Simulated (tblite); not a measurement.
# doublet C2H3AlClF+: levels of theory compared

Aim: a comparison of 3 runs (IPEA1-xTB, GFN2-xTB, GFN1-xTB) of doublet C2H3AlClF+. 

The calculation is run with tblite 0.8.0.

29 further runs of the same task are left out: 29 set aside as unsound or not needed.

## (1) The system as given

C2H3AlClF+: 8 atoms, total charge +1, spin state doublet. As SMILES of the parent species, `C=[CH][Al]([F])[Cl]`. Geometry: a GFN2-xTB relaxation, a rough one for these elements and not checked as a minimum. This is one conformer, not always the lowest. That shape belongs to the parent species and isn't relaxed for this state.

Bond lengths: C1–C2 1.330 Å, C2–Al3 1.971 Å, Al3–F4 1.655 Å, Al3–Cl5 2.027 Å, C1–H6 1.082 Å, C1–H7 1.081 Å, C2–H8 1.087 Å. Angles: C1–C2–Al3 120.9°, C2–Al3–F4 117.1°, C2–Al3–Cl5 124.7°, F4–Al3–Cl5 118.3°, C1–C2–H8 118.7°, Al3–C2–H8 120.4°, C2–C1–H6 122.8°, C2–C1–H7 121.5°, H6–C1–H7 115.7°.

## (2) Energy and gradient at IPEA1-xTB (run 1)

File xtb_job.py:

```python
# IPEA1-xTB energy and gradient with ASE
import json
import numpy as np
from ase import Atom, Atoms
from tblite.ase import TBLite
from ase.units import Hartree
from ase.units import Debye

molecule = Atoms([
    Atom("C", (0.642750, -0.043480, 1.282220)),
    Atom("C", (0.030950, -0.680290, 0.288060)),
    Atom("Al", (-0.607670, 0.297520, -1.299080)),
    Atom("F", (-1.346840, -0.590080, -2.483990)),
    Atom("Cl", (-0.422290, 2.296910, -1.572560)),
    Atom("H", (1.006190, -0.548990, 2.167250)),
    Atom("H", (0.808350, 1.023920, 1.251330)),
    Atom("H", (-0.111440, -1.755510, 0.366770)),
])
start = molecule.get_positions()

molecule.calc = TBLite(
    method="IPEA1-xTB",
    charge=1,
    multiplicity=2,
    accuracy=0.1,
    spin_polarization=1.0,
    verbosity=0,
)
print(f"Energy: {molecule.get_potential_energy() / Hartree:.6f} Eh")
print(f"Dipole: {np.linalg.norm(molecule.get_dipole_moment()) / Debye:.4f} D")
for a, q in zip(molecule, molecule.get_charges()):
    print(f"{a.symbol}{a.index + 1} {q:+.4f}")
print("Forces (eV/angstrom):")
for a, F in zip(molecule, molecule.get_forces()):
    print(f"{a.symbol:<2} {F[0]:11.6f} {F[1]:11.6f} {F[2]:11.6f}")
json.dump(dict(energy=molecule.get_potential_energy(), forces=molecule.get_forces().tolist(), dipole=molecule.get_dipole_moment().tolist(), charges=molecule.get_charges().tolist(),
               symbols=molecule.get_chemical_symbols(), start=start.tolist(), final=molecule.positions.tolist()), open("results.json", "w"))
```

The run is started by

```
python xtb_job.py
```

What it wrote:

```text
Energy: -17.178890 Eh
Dipole: 2.2625 D
C1 +0.0156
C2 +0.0298
Al3 +0.5566
F4 -0.1914
Cl5 +0.1047
H6 +0.1738
H7 +0.1386
H8 +0.1722
Forces (eV/angstrom):
C    -0.936906   -0.000407   -1.853066
C     1.074837    0.117126    2.081762
Al   -0.373699    0.179878   -0.798865
F     0.443174    0.363176    0.765209
Cl   -0.046762   -0.780262    0.157132
H     0.037321   -0.154693    0.123333
H     0.245550    0.316238    0.383785
H    -0.443517   -0.041057   -0.859291
```

It took 0.45 s on 1 thread of Intel Xeon at 2.50GHz (Skylake/Cascade Lake), shared host.

## (3) Energy and gradient at GFN2-xTB (run 2)

File input.xyz:

```xyz
8
start geometry
C      0.642750    -0.043480     1.282220
C      0.030950    -0.680290     0.288060
Al    -0.607670     0.297520    -1.299080
F     -1.346840    -0.590080    -2.483990
Cl    -0.422290     2.296910    -1.572560
H      1.006190    -0.548990     2.167250
H      0.808350     1.023920     1.251330
H     -0.111440    -1.755510     0.366770
```

File script.py:

```python
"""GFN2-xTB energy and gradient"""
import json
import numpy as np
from tblite.interface import Calculator
from tblite.interface import symbols_to_numbers

symbols = list(map(str, np.loadtxt("input.xyz", skiprows=2, usecols=0, dtype=str, ndmin=1)))
numbers = np.array(symbols_to_numbers(symbols))
positions = np.loadtxt("input.xyz", skiprows=2, usecols=(1, 2, 3), ndmin=2) / 0.529177210903

calc = Calculator("GFN2-xTB", numbers, positions, charge=1, uhf=1)
calc.set("verbosity", 0)
calc.set("accuracy", 0.1)
wfn = calc.singlepoint()

print(f"Total energy: {wfn.get('energy') * 27.211386:.8f} eV")
eps = np.atleast_2d(wfn.get("orbital-energies")) * 27.211386
occ = np.atleast_2d(wfn.get("orbital-occupations"))
filled = occ.sum(axis=0) if eps.shape[0] == 1 else occ[0]
homo = np.nonzero(filled > 0.5)[0].max()
print(f"HOMO {eps[0, homo]:.4f} eV")
if homo + 1 < eps.shape[1]:
    print(f"LUMO {eps[0, homo + 1]:.4f} eV, gap {eps[0, homo + 1] - eps[0, homo]:.4f} eV")
mu = wfn.get("dipole") * 2.541746
print(f"dipole: {np.linalg.norm(mu):.4f} D, components " + " ".join(f"{c:.4f}" for c in mu))
q = wfn.get("charges")
g = wfn.get("gradient")
print("atom     charge      dE/dx        dE/dy        dE/dz   (Eh/bohr)")
for i, s in enumerate(symbols):
    print(f"{s:<2}{i + 1:<3} {q[i]:9.4f} {g[i, 0]:12.7f} {g[i, 1]:12.7f} {g[i, 2]:12.7f}")
print(f"gradient norm {np.linalg.norm(g):.6f} Eh/bohr")
out = {k: np.asarray(wfn.get(k)).tolist() for k in ("energy", "gradient", "charges", "dipole", "orbital-energies", "orbital-occupations")}
out.update(symbols=symbols, positions=(positions * 0.529177210903).tolist())
json.dump(out, open("results.json", "w"))
```

The run is started by

```
python script.py
```

What it wrote:

```text
Total energy: -428.58219727 eV
HOMO -17.1473 eV
LUMO -13.2118 eV, gap 3.9355 eV
dipole: 2.6386 D, components 0.9507 2.1460 1.2053
atom     charge      dE/dx        dE/dy        dE/dz   (Eh/bohr)
C 1     -0.0395    0.0165358    0.0051448    0.0309911
C 2     -0.0172   -0.0232398    0.0007786   -0.0461172
Al3      0.4795    0.0137450   -0.0094361    0.0303223
F 4     -0.1703   -0.0070598   -0.0025014   -0.0132628
Cl5      0.1300   -0.0013073    0.0049546   -0.0041410
H 6      0.2124   -0.0016432    0.0017408   -0.0038497
H 7      0.1871   -0.0030351   -0.0049706   -0.0043944
H 8      0.2181    0.0060043    0.0042894    0.0104518
gradient norm 0.075087 Eh/bohr
```

It took 0.37 s on 1 thread of Intel Xeon at 2.50GHz (Skylake/Cascade Lake), shared host.

## (4) Energy and forces at GFN1-xTB (run 3)

input.xyz is that of step 3.

File run.py:

```python
"""GFN1-xTB energy and gradient"""
import json
import numpy as np
from tblite.interface import Calculator
from tblite.interface import symbols_to_numbers

symbols = list(map(str, np.loadtxt("input.xyz", skiprows=2, usecols=0, dtype=str, ndmin=1)))
numbers = np.array(symbols_to_numbers(symbols))
positions = np.loadtxt("input.xyz", skiprows=2, usecols=(1, 2, 3), ndmin=2) / 0.529177210903

tb = Calculator("GFN1-xTB", numbers, positions, charge=1, uhf=1)
tb.set("accuracy", 0.1)
sp = tb.singlepoint()

print(f"E(total): {sp.get('energy') * 27.211386:.8f} eV")
eps = np.atleast_2d(sp.get("orbital-energies")) * 27.211386
occ = np.atleast_2d(sp.get("orbital-occupations"))
filled = occ.sum(axis=0) if eps.shape[0] == 1 else occ[0]
homo = np.nonzero(filled > 0.5)[0].max()
print(f"HOMO {eps[0, homo]:.4f} eV")
if homo + 1 < eps.shape[1]:
    print(f"LUMO {eps[0, homo + 1]:.4f} eV, gap {eps[0, homo + 1] - eps[0, homo]:.4f} eV")
mu = sp.get("dipole") * 2.541746
print(f"Dipole moment: {np.linalg.norm(mu):.4f} D, components " + " ".join(f"{c:.4f}" for c in mu))
q = sp.get("charges")
g = sp.get("gradient")
print("atom     charge      dE/dx        dE/dy        dE/dz   (Eh/bohr)")
for i, s in enumerate(symbols):
    print(f"{s:<2}{i + 1:<3} {q[i]:9.4f} {g[i, 0]:12.7f} {g[i, 1]:12.7f} {g[i, 2]:12.7f}")
print(f"gradient norm {np.linalg.norm(g):.6f} Eh/bohr")
out = {k: np.asarray(sp.get(k)).tolist() for k in ("energy", "gradient", "charges", "dipole", "orbital-energies", "orbital-occupations")}
out.update(symbols=symbols, positions=(positions * 0.529177210903).tolist())
json.dump(out, open("results.json", "w"))
```

The run is started by

```
python run.py
```

What it wrote:

```text
------------------------------------------------------------
  cycle        total energy    energy error   density error
------------------------------------------------------------
      1     -15.82565477535  -1.5951964E+01   6.1493381E-01
      2     -16.01270073927  -1.8704596E-01   3.2134282E-01
      3     -16.04218560301  -2.9484864E-02   2.0705880E-01
      4     -16.07120977765  -2.9024175E-02   5.6879758E-02
      5     -16.07192195938  -7.1218173E-04   1.3135034E-02
      6     -16.07240018321  -4.7822383E-04   3.4491497E-03
      7     -16.07242375858  -2.3575368E-05   2.3727655E-03
      8     -16.07243225881  -8.5002342E-06   5.9863704E-04
      9     -16.07243244586  -1.8704727E-07   3.6209208E-04
     10     -16.07243268676  -2.4090212E-07   6.2155083E-05
     11     -16.07243269420  -7.4356343E-09   2.7368038E-05
     12     -16.07243269667  -2.4766571E-09   6.3943344E-06
     13     -16.07243269672  -4.7990056E-11   1.8024780E-06
------------------------------------------------------------

 total:                                   0.014 sec
E(total): -437.35317007 eV
HOMO -17.8836 eV
LUMO -13.4707 eV, gap 4.4129 eV
Dipole moment: 1.6022 D, components 0.6524 1.1162 0.9463
atom     charge      dE/dx        dE/dy        dE/dz   (Eh/bohr)
C 1      0.0155    0.0157364    0.0025730    0.0302706
C 2      0.0195   -0.0203582   -0.0017006   -0.0395974
Al3      0.6184    0.0100053    0.0050641    0.0182480
F 4     -0.2568   -0.0069832   -0.0041810   -0.0125491
Cl5      0.1868   -0.0005080   -0.0025371   -0.0002026
H 6      0.1550   -0.0008912    0.0033127   -0.0028519
H 7      0.1089   -0.0035711   -0.0048345   -0.0054848
H 8      0.1527    0.0065699    0.0023034    0.0121671
gradient norm 0.064247 Eh/bohr
```

Run time: 0.33 s. Hardware: 1 thread of Intel Xeon at 2.50GHz (Skylake/Cascade Lake), shared host.

## (5) All runs side by side

| run | level | spin polarization | energy (Eh) | largest force (eV/Å) | wall time |
| --- | --- | --- | --- | --- | --- |
| 1 | IPEA1-xTB | 1 | -17.178890 | 2.346 | 0.45 s |
| 2 | GFN2-xTB | – | -15.750105 | 2.656 | 0.37 s |
| 3 | GFN1-xTB | – | -16.072433 | 2.291 | 0.33 s |

## (6) Outcome

| quantity | value |
| --- | --- |
| run 3: total energy | -16.07243 Eh |
| run 3: HOMO energy (as the program lists it) | -17.88 eV |
| run 3: LUMO energy (as the program lists it) | -13.47 eV |
| run 3: largest force on an atom | 2.291 eV/Å |

In words: Force-field and semi-empirical energies have zeros of their own, so their totals don't compare. All runs together took 1.1 s, the longest 0.45 s.
